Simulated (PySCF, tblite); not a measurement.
# C₅H₉F₃GeO: geometry, infrared bands and NMR shifts

Wanted: the infrared bands and NMR shifts of C₅H₉F₃GeO (`C[C@@H]([GeH3])[C@H](C=O)C(F)(F)F`), by calculation.

Computed with tblite 0.8.0 and PySCF 2.14.0, with density-fitted response routines of our own, on a single molecule in the gas phase. Atoms are numbered from 0 throughout.

**1. Starting geometry**

19 atoms, charge 0, multiplicity 1; geometry from: force field or distance geometry start.

Bonds of the start (Å): C0–C1 1.52, C1–Ge2 1.92, C1–C3 1.50, C3–C4 1.47, C4–O5 1.23, C3–C6 1.50, C6–F7 1.37, C6–F8 1.39, C6–F9 1.39, C0–H10 1.10, C0–H11 1.12, C0–H12 1.10, C1–H13 1.11, Ge2–H14 1.54, Ge2–H15 1.59, Ge2–H16 1.55, C3–H17 1.12, C4–H18 1.08.

**2. Geometry optimisation with GFN2-xTB**

The job: settings as JSON, then the geometry in Å.

```
{"job": {"kind": "relax", "xc": "GFN2-xTB", "basis": "xTB"}, "charge": 0, "multiplicity": 1}
C     -1.467400    -1.089500     0.752000
C     -0.594500    -0.428800    -0.301300
Ge    -1.256600     1.360000    -0.529600
C      0.855000    -0.526300     0.059800
C      1.228300     0.093300     1.341900
O      2.050600     1.008000     1.385900
C      1.707700     0.036800    -1.035200
F      1.385500     1.357100    -1.215600
F      3.026900    -0.080000    -0.618900
F      1.467700    -0.664800    -2.211400
H     -0.855400    -1.530700     1.558300
H     -2.163700    -0.327300     1.175800
H     -2.072300    -1.889700     0.298800
H     -0.745400    -0.994800    -1.239500
H     -0.273800     2.450700    -0.052200
H     -2.646400     1.513000     0.218500
H     -1.545900     1.547500    -2.044300
H      1.088100    -1.621300     0.157600
H      0.801900    -0.204100     2.291900
```

Started as:

```
OMP_NUM_THREADS=1 python probes_run.py task.json out
```

The driver reads the jobs from task.json and runs them one after another.

Standard output:

```text
step      E/eV     max force
  0    -964.09728    3.714
  1    -964.40491    4.428
  2    -964.63694    1.106
  3    -964.71542    0.651
  4    -964.76418    0.458
  5    -964.78898    0.575
  6    -964.82557    0.494
  7    -964.85317    0.416
  8    -964.86939    0.214
  9    -964.87628    0.172
 10    -964.88222    0.183
 11    -964.88992    0.252
 12    -964.89830    0.234
 13    -964.90467    0.172
 14    -964.90914    0.164
 15    -964.91337    0.168
 16    -964.91778    0.184
 17    -964.92182    0.142
 18    -964.92520    0.131
 19    -964.92878    0.168
 20    -964.93389    0.268
 21    -964.94084    0.281
 22    -964.94780    0.186
 23    -964.95294    0.184
 24    -964.95691    0.144
 25    -964.96017    0.169
 26    -964.96312    0.121
 27    -964.96602    0.129
 28    -964.96902    0.122
 29    -964.97244    0.178
 30    -964.97640    0.156
 31    -964.98069    0.144
 32    -964.98513    0.163
 33    -964.98988    0.239
 34    -964.99524    0.262
 35    -965.00090    0.178
 36    -965.00613    0.209
 37    -965.01066    0.157
 38    -965.01482    0.215
 39    -965.01888    0.197
 40    -965.01948    0.242
 41    -965.02523    0.204
 42    -965.02799    0.138
 43    -965.03531    0.141
 44    -965.03904    0.192
 45    -965.04712    0.234
 46    -965.05400    0.238
 47    -965.06195    0.315
 48    -965.06572    0.351
 49    -965.07498    0.195
 50    -965.08119    0.192
 51    -965.08666    0.134
 52    -965.08977    0.125
 53    -965.09234    0.097
 54    -965.09377    0.074
 55    -965.09480    0.065
 56    -965.09591    0.084
 57    -965.09735    0.068
 58    -965.09849    0.075
 59    -965.09941    0.071
 60    -965.10062    0.074
 61    -965.10193    0.081
 62    -965.10344    0.082
 63    -965.10530    0.097
 64    -965.10770    0.110
 65    -965.11034    0.117
 66    -965.11166    0.234
 67    -965.11495    0.180
 68    -965.11739    0.127
 69    -965.12256    0.132
 70    -965.12573    0.343
 71    -965.12968    0.276
 72    -965.13332    0.254
 73    -965.13636    0.266
 74    -965.13764    0.268
 75    -965.14034    0.114
 76    -965.14221    0.122
 77    -965.14608    0.127
 78    -965.14847    0.148
 79    -965.15098    0.102
 80    -965.15254    0.110
 81    -965.15399    0.125
 82    -965.15550    0.123
 83    -965.15728    0.119
 84    -965.15881    0.105
 85    -965.15993    0.102
 86    -965.16083    0.078
 87    -965.16190    0.076
 88    -965.16269    0.064
 89    -965.16330    0.049
 90    -965.16375    0.047
 91    -965.16414    0.049
 92    -965.16453    0.041
 93    -965.16490    0.035
 94    -965.16520    0.039
 95    -965.16561    0.046
 96    -965.16605    0.048
 97    -965.16654    0.049
 98    -965.16705    0.046
 99    -965.16756    0.051
100    -965.16819    0.053
101    -965.16911    0.070
102    -965.17034    0.086
103    -965.17164    0.092
104    -965.17286    0.079
105    -965.17364    0.300
106    -965.17500    0.095
107    -965.17624    0.077
108    -965.17873    0.143
109    -965.17960    0.079
110    -965.18138    0.103
111    -965.18332    0.117
112    -965.18468    0.233
113    -965.18664    0.126
114    -965.18772    0.068
115    -965.18868    0.142
116    -965.18925    0.092
117    -965.19048    0.076
118    -965.19153    0.062
119    -965.19246    0.088
120    -965.19321    0.065
121    -965.19389    0.101
122    -965.19459    0.068
123    -965.19517    0.076
124    -965.19549    0.033
125    -965.19573    0.060
126    -965.19591    0.044
127    -965.19615    0.044
128    -965.19635    0.047
129    -965.19672    0.052
130    -965.19702    0.059
131    -965.19730    0.061
132    -965.19757    0.075
133    -965.19790    0.061
134    -965.19831    0.094
135    -965.19879    0.055
136    -965.19926    0.110
137    -965.19980    0.043
138    -965.20025    0.037
139    -965.20064    0.047
140    -965.20091    0.044
141    -965.20124    0.053
142    -965.20157    0.039
143    -965.20205    0.050
144    -965.20248    0.088
145    -965.20318    0.100
146    -965.20395    0.120
147    -965.20481    0.078
148    -965.20555    0.100
149    -965.20583    0.202
150    -965.20641    0.045
151    -965.20674    0.033
152    -965.20714    0.043
153    -965.20744    0.051
154    -965.20779    0.053
155    -965.20824    0.047
156    -965.20868    0.037
157    -965.20901    0.057
158    -965.20932    0.098
159    -965.20974    0.098
160    -965.21030    0.113
161    -965.21092    0.089
162    -965.21158    0.089
163    -965.21225    0.062
164    -965.21284    0.098
165    -965.21333    0.068
166    -965.21385    0.069
167    -965.21441    0.089
168    -965.21498    0.049
169    -965.21540    0.045
170    -965.21601    0.060
171    -965.21645    0.052
172    -965.21677    0.059
173    -965.21712    0.074
174    -965.21752    0.049
175    -965.21809    0.056
176    -965.21874    0.082
177    -965.21946    0.084
178    -965.21996    0.057
179    -965.22021    0.081
180    -965.22048    0.044
181    -965.22077    0.049
182    -965.22159    0.081
183    -965.22203    0.065
184    -965.22289    0.106
185    -965.22424    0.140
186    -965.22605    0.177
187    -965.22500    0.372
188    -965.23213    0.163
189    -965.23771    0.132
190    -965.24081    0.321
191    -965.24646    0.134
192    -965.25091    0.092
193    -965.25209    0.287
194    -965.25810    0.082
195    -965.26036    0.105
196    -965.26255    0.215
197    -965.26486    0.115
198    -965.26583    0.085
199    -965.26743    0.062
200    -965.26835    0.076
201    -965.26884    0.065
202    -965.26943    0.058
203    -965.27008    0.046
204    -965.27042    0.054
205    -965.27109    0.083
206    -965.27171    0.100
207    -965.27251    0.100
208    -965.27332    0.087
209    -965.27403    0.062
210    -965.27449    0.049
211    -965.27476    0.076
212    -965.27494    0.028
213    -965.27505    0.020
214    -965.27513    0.030
215    -965.27518    0.015
216    -965.27523    0.016
217    -965.27529    0.026
218    -965.27531    0.031
219    -965.27535    0.028
220    -965.27538    0.022
221    -965.27541    0.012
222    -965.27542    0.010
223    -965.27544    0.007
```

Relaxation path: (not every step is listed)

```tsv
step	energy from step 0 (eV)	largest force (eV/Å)
0	0.0000	3.7135
1	-0.3076	4.4279
2	-0.5397	1.1061
3	-0.6181	0.6506
4	-0.6669	0.4580
5	-0.6917	0.5747
6	-0.7283	0.4943
7	-0.7559	0.4156
8	-0.7721	0.2143
29	-0.8752	0.1775
50	-0.9839	0.1921
71	-1.0324	0.2764
92	-1.0673	0.0412
113	-1.0894	0.1259
134	-1.1010	0.0943
155	-1.1110	0.0471
176	-1.1215	0.0818
197	-1.1676	0.1150
218	-1.1780	0.0307
219	-1.1781	0.0278
220	-1.1781	0.0220
221	-1.1781	0.0119
222	-1.1781	0.0103
223	-1.1782	0.0072
```

Distances of close pairs at the start and the end, largest changes first:

```tsv
bond	before (Å)	after (Å)	change (Å)
Ge2–H15	1.586	1.491	-0.095
C1–Ge2	1.921	2.009	+0.088
Ge2–H14	1.544	1.487	-0.057
C6–F9	1.390	1.339	-0.052
Ge2–H16	1.553	1.508	-0.046
C6–F8	1.388	1.343	-0.045
C3–C4	1.472	1.515	+0.043
C4–O5	1.231	1.193	-0.038
```

The final coordinates are the input of the step that follows.

**3. Vibrational analysis with GFN2-xTB**

The job: settings as JSON, then the geometry in Å.

```
{"job": {"kind": "ir", "xc": "GFN2-xTB", "basis": "xTB"}, "charge": 0, "multiplicity": 1}
C     -1.565495    -1.165284     0.557692
C     -0.598381    -0.382171    -0.322334
Ge    -1.212216     1.526547    -0.443726
C      0.828890    -0.543927     0.194434
C      1.140948     0.391684     1.344580
O      0.434221     1.295537     1.672075
C      1.820154    -0.272803    -0.924957
F      1.612358     0.910384    -1.515048
F      3.094010    -0.272074    -0.498431
F      1.748666    -1.198279    -1.889316
H     -1.318912    -2.227241     0.574744
H     -1.545839    -0.785157     1.577721
H     -2.578911    -1.055202     0.176351
H     -0.633079    -0.807487    -1.329685
H     -0.170311     2.575024    -0.608743
H     -2.098947     1.845684     0.711178
H     -2.081647     1.570187    -1.674590
H      1.023255    -1.573330     0.527244
H      2.091433     0.177160     1.863347
```

Standard output:

```text
mode    cm-1     km/mol
  1      40.2      0.28
  2      57.8      0.80
  3      85.8      3.57
  4     134.4      4.55
  5     173.0     12.18
  6     214.3      5.30
  7     230.4      6.90
  8     235.6      1.04
  9     246.8      1.86
 10     266.4      4.82
 11     346.2      1.94
 12     352.0     14.13
 13     391.2     13.25
 14     477.2      8.89
 15     497.2      2.50
 16     529.5     45.64
 17     566.1     55.38
 18     593.4     33.64
 19     611.0     49.88
 20     748.5     93.53
 21     790.0    104.06
 22     799.2    200.67
 23     859.8    104.06
 24     888.9    114.55
 25     921.1     36.06
 26     933.1      1.35
 27     995.1     17.60
 28    1014.7      1.65
 29    1034.9    228.17
 30    1069.6    236.48
 31    1096.5     34.49
 32    1129.4     42.47
 33    1172.8    150.23
 34    1193.3     40.29
 35    1233.6    110.52
 36    1277.2     26.79
 37    1318.9      5.21
 38    1351.9     15.32
 39    1417.0      3.37
 40    1494.6      2.52
 41    1497.7      5.53
 42    1798.9    202.96
 43    1957.5    271.74
 44    2068.8    329.69
 45    2117.8    408.32
 46    2812.6     75.09
 47    2895.3     17.70
 48    2938.9     31.46
 49    2996.3     55.04
 50    3018.5     29.05
 51    3026.0     14.00
```

Which atoms move in the most intense modes:

```tsv
cm⁻¹	km/mol	atoms
799	200.7	H14 26 %, H15 23 %, H16 17 %
1035	228.2	C6 49 %, F8 12 %
1070	236.5	C6 64 %, F9 15 %
1173	150.2	C6 56 %, H17 12 %
1799	203.0	C4 58 %, O5 40 %
1958	271.7	H16 86 %
2069	329.7	H15 56 %, H14 30 %, H16 13 %
2118	408.3	H14 63 %, H15 35 %
```

**4. NMR shieldings: PBE0/pcSseg-1**

The job, as its differences from that of step 3:

```diff
@@ -1,2 +1,2 @@
-{"job": {"kind": "ir", "xc": "GFN2-xTB", "basis": "xTB"}, "charge": 0, "multiplicity": 1}
+{"job": {"kind": "nmr", "xc": "PBE0", "basis": "pcSseg-1"}, "charge": 0, "multiplicity": 1}
 C     -1.565495    -1.165284     0.557692
```

Level: GIAO PBE0/pcSseg-1 NMR shielding, non-relativistic, gas phase.

Standard output:

```text
coarse grid: 76648 points
cycle   1  E = -2646.2909578052  dE =  8.810e-01  |g| = 1.408e+00  |ddm| = 3.958e+00
cycle   2  E = -2645.7042863510  dE =  5.867e-01  |g| = 2.272e+00  |ddm| = 2.352e+00
cycle   3  E = -2646.5336332611  dE = -8.293e-01  |g| = 4.285e-01  |ddm| = 1.883e+00
cycle   4  E = -2646.5632187005  dE = -2.959e-02  |g| = 1.174e-01  |ddm| = 3.347e-01
cycle   5  E = -2646.5652952692  dE = -2.077e-03  |g| = 3.075e-02  |ddm| = 8.942e-02
cycle   6  E = -2646.5654319896  dE = -1.367e-04  |g| = 7.463e-03  |ddm| = 2.069e-02
cycle   7  E = -2646.5654397544  dE = -7.765e-06  |g| = 1.540e-03  |ddm| = 5.926e-03
final grid: 163448 points
cycle   8  E = -2646.5654154461  dE =  5.120e-07  |g| = 2.427e-03  |ddm| = 4.313e-03
cycle   9  E = -2646.5654125169  dE =  2.929e-06  |g| = 4.671e-03  |ddm| = 5.297e-03
cycle  10  E = -2646.5654165600  dE = -4.043e-06  |g| = 4.133e-04  |ddm| = 3.385e-03
cycle  11  E = -2646.5654165934  dE = -3.338e-08  |g| = 6.397e-05  |ddm| = 3.494e-04
cycle  12  E = -2646.5654165941  dE = -7.640e-10  |g| = 9.243e-06  |ddm| = 6.433e-05
converged SCF energy = -2646.5654165941

GIAO shielding tensors (ppm)
atom      isotropic    diamagn.    paramagn.     s11        s22        s33       span
  0 C      166.217     246.353     -80.137    145.465    166.497    186.687     41.222
  1 C      169.738     249.861     -80.123    162.148    171.075    175.992     13.844
  2 Ge    1521.664    2755.110   -1233.446   1409.851   1489.794   1665.346    255.494
  3 C      121.930     256.945    -135.015    102.862    123.778    139.150     36.288
  4 C      -18.249     248.255    -266.504   -104.798    -45.481     95.532    200.330
  5 O     -369.663     403.003    -772.666  -1017.341   -467.806    376.157   1393.498
  6 C       52.493     243.802    -191.309     47.338     52.462     57.679     10.341
  7 F      249.230     477.186    -227.956    175.602    250.030    322.059    146.457
  8 F      253.304     472.221    -218.917    162.434    265.702    331.775    169.341
  9 F      246.098     474.134    -228.036    164.062    232.903    341.330    177.268
 10 H       30.694      29.939       0.756     25.237     28.201     38.645     13.407
 11 H       30.633      30.630       0.003     26.334     29.360     36.206      9.872
 12 H       30.253      29.683       0.569     24.748     28.511     37.499     12.752
 13 H       30.174      33.605      -3.431     25.944     29.218     35.359      9.415
 14 H       27.737      29.874      -2.138     20.913     24.463     37.834     16.922
 15 H       27.778      30.050      -2.273     21.602     22.658     39.074     17.472
 16 H       28.011      29.779      -1.768     21.050     23.020     39.962     18.912
 17 H       28.649      33.030      -4.380     24.002     29.733     32.213      8.210
 18 H       21.651      27.920      -6.269     19.201     20.210     25.541      6.340
```

Wall time 1.7 min (1 thread of Intel Xeon at 2.70GHz, shared host); peak memory 1.1 GiB.

The references, computed at this level on geometries of the same kind, shield at (ppm): 1H TMS 31.72, 13C TMS 186.9, 19F CFCl3 170.9, 17O H2O 336.1, 73Ge GeMe4 1331. Their shielding less the atom's gives the shift. The references are single molecules in the gas phase, so shifts against H2O, NH3, PH3, H3PO4 or CFCl3 are not on the usual liquid scales and can be off by tens of ppm. Atoms listed in one row are averaged.

```tsv
atoms	environment	σ (ppm)	δ (ppm)
C4	aldehyde carbonyl carbon	-18.2	205.2
C6	CF3 carbon	52.5	134.4
C3	sp3 CH α to a carbonyl	121.9	65.0
C0	methyl carbon	166.2	20.7
C1	sp3 CH bonded to Ge	169.7	17.2
H18	hydrogen on an aldehyde carbonyl carbon	21.65	10.07
H14, H15, H16	hydrogen on a germanium bonded to C	27.84	3.88
H17	hydrogen on an sp3 CH α to a carbonyl	28.65	3.07
H13	hydrogen on an sp3 CH bonded to Ge	30.17	1.54
H10, H11, H12	hydrogen on a methyl carbon	30.53	1.19
Ge2	germanium bonded to C, 3 H	1522	-191
O5	aldehyde oxygen	-369.7	705.7
F7, F8, F9	fluorine of a CF3 group	249.5	-78.6
```

Charges from the same density, by scheme (e):

```tsv
atoms	Mulliken	IAO	Hirshfeld	ESP fit
C0	-0.19	-0.41	-0.12	-0.60
C1	-0.56	-0.33	-0.11	0.30
Ge2	0.30	0.48	0.26	0.15
C3	-0.41	-0.21	-0.06	-0.41
C4	0.35	0.26	0.14	0.51
O5	-0.33	-0.34	-0.15	-0.42
C6	0.87	0.81	0.27	0.55
F7, F8, F9	-0.26	-0.28	-0.08	-0.19
```

Mayer bond orders: C0–C1 1.03, C1–Ge2 0.83, C1–C3 0.97, C3–C4 0.91, C4–O5 1.99, C3–C6 0.99, C6–F7 1.00, C6–F8 0.99, C6–F9 1.00.

**5. Results**

| quantity | value |
| --- | --- |
| strongest single infrared mode (GFN2-xTB) | 2118 cm⁻¹, 408 km/mol |
| zero-point energy (GFN2-xTB) | 79.9 kcal/mol |
| 13C shifts against TMS (PBE0/pcSseg-1) | 205.2, 134.4, 65.0, 20.7, 17.2 ppm |
| 1H shifts against TMS (PBE0/pcSseg-1, means over atoms taken as alike) | 10.07, 3.88, 3.07, 1.54, 1.19 ppm |
| 73Ge shifts against GeMe4 (PBE0/pcSseg-1) | -191 ppm |
| 17O shifts against H2O (PBE0/pcSseg-1) | 705.7 ppm |
| 19F shifts against CFCl3 (PBE0/pcSseg-1, means over atoms taken as alike) | -78.6 ppm |

In words: Over 223 steps the energy fell by 1.178 eV; of the close pairs, Ge2–H15 changed most, 1.586 to 1.491 Å. All 51 modes are real, so the xTB geometry is a minimum. The strongest single mode, at 2118 cm⁻¹, moves mainly H14 and H15. Unscaled tight-binding wavenumbers are off by several per cent, some by more. Its intensities can rank the bands wrongly. C4 (aldehyde carbonyl carbon) lies farthest downfield among carbon, at 205.2 ppm; the double bond to the heteroatom, with no lone-pair donor beside it, deshields it most. The most deshielded hydrogen is H18 (hydrogen on an aldehyde carbonyl carbon), at 10.07 ppm: the C=O anisotropy and electron withdrawal place aldehyde protons far downfield. At PBE0/pcSseg-1: The widest tensor belongs to O5: span 1393 ppm, with a paramagnetic part of -773 ppm. Spin-orbit coupling is left out, which matters for shieldings and couplings at and beside the heavy atoms.
